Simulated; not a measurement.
**GaP (rocksalt type): maximally localised Wannier functions**

Program: an electronic-structure code. Level of theory: plane waves, PAW. These are calculated values, not measurements.

## Step 1: The system as given

Symmetry: Fm-3m, No. 225, cubic system. The conventional cell has a = 5.117 Å, b = 5.117 Å, c = 5.117 Å, α = 90.00°, β = 90.00°, γ = 90.00°. Around Ga (site symmetry m-3m) lie 6 P at 2.56 Å. Around P (site symmetry m-3m) lie 6 Ga at 2.56 Å.

Structure file:

```
CELL_PARAMETERS angstrom
0.00000 2.55854 2.55854
2.55854 0.00000 2.55854
2.55854 2.55854 0.00000
ATOMIC_POSITIONS crystal
Ga 0.00000 0.00000 0.00000
P 0.50000 0.50000 0.50000
```

The cell was relaxed beforehand with r2SCAN; those runs aren't shown.

## Step 2: PBE, anion s p, 6×6×6

input.yaml reads:

```yaml
crystal:
  lattice:
    - [0.0, 2.5585353464, 2.5585353464]
    - [2.5585353464, 0.0, 2.5585353464]
    - [2.5585353464, 2.5585353464, 0.0]
  atoms:
    - { symbol: Ga, position: [0.0, 0.0, 0.0] }
    - { symbol: P, position: [0.5, 0.5, 0.5] }
kpoints:
  mp_grid: { grid: [6, 6, 6] }
  band_path:
    path:
      - [[0.0, 0.0, 0.0], [0.5, 4.520867540949e-17, 0.5], [0.625, 0.25, 0.625]]
      - [[0.375, 0.375, 0.75], [0.0, 0.0, 0.0], [0.5, 0.5, 0.5], [0.5, 0.25, 0.75], [0.5, 4.520867540949e-17, 0.5]]
    npoints: 10
hamiltonian:
  xc: pbe
scf:
  occupations: { method: fermi_dirac, width: 0.02 }
  n_extra_bands: 6
output:
  forces: false
  stress: false
  eigenvalues: true
  wannier:
    kmesh: [6, 6, 6]
    projections: [{ species: P, l: s, shell: 3 }, { species: P, l: p, shell: 3 }]
    minimise: true
    write_hr: true
    conv_tol: 1.0e-08
    max_iter: 3000
```

On the command line:

```bash
$ dft run input.yaml --threads 4 --pin off --max-ram 3686MiB --backend cpu --events-out ev --progress --plain --runs-dir out
```

Q: Estimate wall time and peak memory on 4 threads of Arm Neoverse N1, shared host.

About 1.7 s, with a peak of 0.29 GiB.
